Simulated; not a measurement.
# WAu (F-43m): further runs

One crystal, WAu, is run at these levels: PBE; tasks: single point.

Program: an electronic-structure code. These are calculated values, not measurements. Logs are shortened: lines on timing, memory, paths and dates and some standing lists are left out, and cuts for length are marked.

### Step 1. Starting point

Symmetry: F-43m, No. 216, cubic system. The conventional cell has a = 5.496 Å, b = 5.496 Å, c = 5.496 Å, α = 90.00°, β = 90.00°, γ = 90.00°. W (site symmetry -43m) is surrounded by 4 Au at 2.38 Å. Au (site symmetry -43m) is surrounded by 4 W at 2.38 Å.

The cell was built by a generator and needn't be a form met in nature.

### Step 2. Single point, PBE

The input, input.yaml:

```yaml
crystal:
  lattice:
    - [0.0, 2.74797926, 2.74797926]
    - [2.74797926, 0.0, 2.74797926]
    - [2.74797926, 2.74797926, 0.0]
  atoms:
    - { symbol: W, position: [0.0, 0.0, 0.0] }
    - { symbol: Au, position: [0.75, 0.75, 0.75] }
hamiltonian:
  xc: pbe
  pseudopotentials: { kind: paw }
kpoints:
  mp_grid: { grid: [8, 8, 8] }
scf:
  occupations: { method: gaussian, width: 0.016 }
output:
  forces: true
  stress: true
  eigenvalues: true
```

Potentials or basis: built-in PAW.

Run with:

```
dft run input.yaml --threads 2 --pin off --max-ram 5632MiB --backend cpu --events-out ev --progress --plain --runs-dir out
```

Standard output:

```text
Warning: RAYON_NUM_THREADS=2 ignored (pool sized by the plan → 2); use --threads N
Engine: dft, aarch64-unknown-linux-gnu
Pseudopotentials: kind: paw
Pseudopotential: W, paw, valence charge 14, recommended cutoff 420 eV (normal), W.paw
Pseudopotential: Au, paw, valence charge 19, recommended cutoff 420 eV (normal), Au.paw
Functional definition: PBE
  parameter kappa = 0.804
  parameter beta = 0.06672455060314922
  exchange = pbe_x(kappa = kappa, mu = beta*pi^2/3)
  correlation = pbe_c(beta = beta)
Crystal: 2 atoms, lattice volume = 41.502 Å³
Basis set: ecut = 420 eV, 869 PW (Γ), exchange–correlation on 54×54×54 points (8 copies of the dense FFT grid, shifted against one another)
Bands: 21, of which v1, the nominal top of the filled ones, is band 17 counted from 1 (16 counted from 0)
Symmetry: 24 space group operations
Space group: F-43m (ITA 216), of the structure as read, at distance tolerance 3.5e-5 Å
k-points: 29 of 512 (time reversal used)
Non-local potential: W, projectors of the file, l = 0: 3, l = 1: 2, l = 2: 2, l = 3: 1
Non-local potential: Au, projectors of the file, l = 0: 3, l = 1: 2, l = 2: 2, l = 3: 1
PAW form: soft (Blöchl's): semilocal exchange-correlation on the pseudo side does not see the compensation charge
PAW one-centre angular grid: W, 590 points (default); XC on 64 Gauss nodes
PAW one-centre angular grid: Au, 590 points (default); XC on 64 Gauss nodes
Initial density: superposition of atomic densities (neutral atoms: chi_scale 0, normalization atom), corrected by the library's trained network
Initial wavefunctions: pseudopotential atomic-orbital guess
Functional: x = pbe(κ = 0.804, μ = 0.2195149727645171), c = pbe(β = 0.06672455060314922)
SCF iter   1: F=—  HF=-23529.645100 eV  |F-HF|=—  |Δ(HF+E_count)|=         —  Δρ=1.03e-2  dr2=6.57e-2  ethr=1.77e-3  ⟨swp⟩=6.2  Hψ=2743  notcnv=0
preconditioner: auto → none  [insulator: Δε(μ)=0.091 eV  Ē_g=8.031 eV  σ=0.016 eV  W_gap=0.57  n_scr=14 (ndim 8)  ℏωp=23.8 eV  f_vac=0.000  D(μ)=5.81/eV (n_scr^D=88)  ε∞_Penn≈9.8]
SCF iter   2: F=—  HF=-23529.633633 eV  |F-HF|=—  |Δ(HF+E_count)|=   1.15e-2  Δρ=3.77e-3  dr2=6.93e-3  ethr=1.99e-4  ⟨swp⟩=2.0  Hψ=958  notcnv=0  defer=13
SCF iter   3: F=—  HF=-23529.632557 eV  |F-HF|=—  |Δ(HF+E_count)|=   1.08e-3  Δρ=6.52e-4  dr2=8.81e-5  ethr=2.10e-5  ⟨swp⟩=2.0  Hψ=823  notcnv=0  defer=13
SCF iter   4: F=—  HF=-23529.632580 eV  |F-HF|=—  |Δ(HF+E_count)|=   2.33e-5  Δρ=5.47e-5  dr2=7.49e-7  ethr=2.67e-7  ⟨swp⟩=2.0  Hψ=841  notcnv=0  defer=13
iter 5 did not close the SCF: its close was put off for the readings that it lacked (scf_convergence_deferred on its scf_iter line)
SCF iter   5: F=-23529.632580 eV  HF=-23529.632580 eV  |F-HF|=2.09e-8  |Δ(HF+E_count)|=   3.75e-7  Δρ=1.82e-5  dr2=6.83e-8  ethr=2.27e-9  ⟨swp⟩=2.0  Hψ=1075  notcnv=0  defer=13
SCF iter   6: F=-23529.632580 eV  HF=-23529.632580 eV  |F-HF|=1.16e-9  |Δ(HF+E_count)|=   8.67e-9  Δρ=3.53e-6  dr2=2.41e-9  ethr=2.07e-10  ⟨swp⟩=3.7  Hψ=2266  notcnv=0
SCF 1 converged in 6 iterations: F = -23529.632580 eV  dr2 = 2.41e-9
SCF converged after 6 iterations
Free energy (F): -23529.632580 eV
Harris-Foulkes:  -23529.632580 eV  (|F-HF|=1.16e-9)
Internal energy: -23529.632131 eV  (E = F + TS)
E sigma→0 (E₀):  -23529.632356 eV
Entropy (-TS):   -0.000449 eV (-0.225 meV/atom)
Fermi energy:    16.394208 eV
--- Per-component energies (eV) ---
  E_band       = -487.046580
  E_kinetic    = 1059.496506
  E_local      = -3366.979208  (includes V_loc(G=0)·N_el)
  E_nonlocal   = 71.446905
  E_hartree    = 1374.347511
  E_xc         = -496.275507
  E_vxc        = -515.895194  (∫ρ·V_xc dr)
  E_paw        = -18267.284616  (= ΣΔE_a)
  E_vpaw       = -483.811713  (= ΣTr[D̂ρ^β])
  E_aug_tail   = 0.001295  (compensation charges beyond the density's cutoff)
  E_ewald      = -3904.385016
  E_smearing   = -0.000449  (= −TS)
  E_closure    = 0.000000  (closes the sum)
  Σ components = -23529.632580   (vs F -23529.632580, Δ=0.00e0)
--- Forces (eV/Å), atoms counted from 1 ---
  atom   1  W     -0.00000000     0.00000000     0.00000000
  atom   2  Au     0.00000000    -0.00000000    -0.00000000
  max |Σ_I F_I| component: 8.33e-17 eV/Å
--- Stress (GPa, compression-positive) ---
       32.693476       0.000000      -0.000000
        0.000000      32.693476       0.000000
       -0.000000       0.000000      32.693476
  P = ⅓ Tr σ = 32.6935 GPa (326.935 kbar)
--- Band table (eV; the first three rows and the last of 29) ---
  k-point 0: bands = ["-91.1673", "-57.5221", "-42.5805", "-42.5805", "-42.5805", "-21.8692", "-21.8692", "-21.8692", "7.9374", "9.7500", "9.7500", "10.0955", "10.0955", "10.0955", "15.5754", "15.5754", "15.5754", "18.5611", "18.5611", "25.6486", "28.1833"]
  k-point 1: bands = ["-91.1673", "-57.5225", "-42.5808", "-42.5808", "-42.5796", "-21.8731", "-21.8682", "-21.8682", "8.2176", "9.6587", "9.6587", "10.0556", "10.2175", "10.2175", "15.2520", "15.6410", "15.6410", "18.4944", "18.4944", "25.8484", "26.3780"]
  k-point 2: bands = ["-91.1673", "-57.5235", "-42.5815", "-42.5815", "-42.5774", "-21.8824", "-21.8658", "-21.8658", "8.9097", "9.6143", "9.6143", "10.0385", "10.3114", "10.3114", "14.6186", "15.8371", "15.8371", "18.3626", "18.3626", "23.1465", "25.7600"]
  k-point 28: bands = ["-91.1673", "-57.5258", "-42.5863", "-42.5851", "-42.5675", "-21.8996", "-21.8685", "-21.8562", "9.1935", "9.2384", "9.8236", "10.4377", "10.5522", "12.1015", "14.6443", "15.1701", "17.6305", "18.5649", "18.9564", "19.1833", "19.5354"]
```

It took 1.1 s on 2 threads of Arm Neoverse V2, shared host; peak memory 0.31 GiB.

Results:

| Item | Value |
| --- | --- |
| Free energy | -23529.6326 eV |
| Pressure | 32.7 GPa |
| Band gap on the k mesh | none (metal or under the smearing width) |

Levels at points of the mesh, in eV from the Fermi level:
```tsv
k point	band 15	band 16	band 17	band 18	band 19	band 20
(0.00, 0.00, 0.00)	-0.82	-0.82	-0.82	2.17	2.17	9.25
(0.00, 0.00, -0.50)	-2.17	-0.18	-0.18	1.86	1.86	2.66
(0.00, -0.50, -0.50)	-3.16	0.42	1.51	2.03	2.03	3.72
```

Caveat: the pressure on the cell as given is tens of GPa. Spin-orbit coupling is left out, which matters for the levels of Au, W.

### Step 3. Single point, PBE

Edit input.yaml of step 2 so:

```diff
@@ -14,3 +14,3 @@
 scf:
-  occupations: { method: gaussian, width: 0.016 }
+  occupations: { method: gaussian, width: 0.017 }
 output:
@@ -19 +19,5 @@
   eigenvalues: true
+  write_density: true
+  write_potential: true
+  elf: true
+  volumetric_format: npy
```

Potentials or basis: built-in PAW.

Run with:

```
dft run input.yaml --threads 2 --pin off --max-ram 5632MiB --backend cpu --events-out ev --progress --plain --runs-dir out
```

Run time: 1.5 s. Hardware: 2 threads of Arm Neoverse V2, shared host; peak memory 0.32 GiB.

The run converged. Its results:

| Item | Value |
| --- | --- |
| Free energy | -23529.6326 eV |
| Pressure | 32.7 GPa |
| Band gap on the k mesh | none (metal or under the smearing width) |

Levels at points of the mesh, in eV from the Fermi level:
| k point | band 15 | band 16 | band 17 | band 18 | band 19 | band 20 |
| --- | --- | --- | --- | --- | --- | --- |
| (0.00, 0.00, 0.00) | -0.82 | -0.82 | -0.82 | 2.17 | 2.17 | 9.25 |
| (0.00, 0.00, -0.50) | -2.17 | -0.18 | -0.18 | 1.86 | 1.86 | 2.66 |
| (0.00, -0.50, -0.50) | -3.16 | 0.42 | 1.51 | 2.03 | 2.03 | 3.72 |

Caveat: the pressure on the cell as given is tens of GPa. Spin-orbit coupling is left out, which matters for the levels of Au, W.

### Step 4. Single point, PBE

Edit input.yaml of step 3 so:

```diff
@@ -14,3 +14,3 @@
 scf:
-  occupations: { method: gaussian, width: 0.017 }
+  occupations: { method: gaussian, width: 0.018 }
 output:
@@ -19,5 +19 @@
   eigenvalues: true
-  write_density: true
-  write_potential: true
-  elf: true
-  volumetric_format: npy
```

Run with:

```
dft run input.yaml --threads 2 --pin off --max-ram 5632MiB --backend cpu --events-out ev --progress --plain --runs-dir out
```

Run time: 1.1 s. Hardware: 2 threads of Arm Neoverse V2, shared host; peak memory 0.31 GiB.

It converged, with:

* Free energy: -23529.6326 eV
* Pressure: 32.7 GPa
* Band gap on the k mesh: none (metal or under the smearing width)

Levels at points of the mesh, in eV from the Fermi level:
```csv
k point,band 13,band 14,band 15,band 16,band 17,band 18,band 19,band 20,band 21
"(0.00, 0.00, 0.00)",-6.30,-6.30,-0.82,-0.82,-0.82,2.17,2.17,9.25,11.79
"(0.00, 0.00, -0.50)",-6.38,-5.54,-2.17,-0.18,-0.18,1.86,1.86,2.66,8.89
"(0.00, -0.50, -0.50)",-5.67,-4.17,-3.16,0.42,1.51,2.03,2.03,3.72,3.77
```

Caveat: the pressure on the cell as given is tens of GPa.

### Step 5. The runs side by side

| smearing | gap on the mesh (eV) | pressure (GPa) |
| --- | --- | --- |
| gaussian 0.016 eV | none | 32.7 |
| gaussian 0.017 eV | none | 32.7 |
| gaussian 0.018 eV | none | 32.7 |

Alike in all rows: task single point; level PBE; potentials or basis built-in PAW; no spin polarisation; cell as given; k mesh 8 × 8 × 8; cutoff (eV) 420.

Every run on the cell as given and a fine mesh finds a metal.

Caveats: the pressure on the cell as given is tens of GPa.

Total energies depend on the potentials used, so only differences within one code and one set of settings carry meaning.
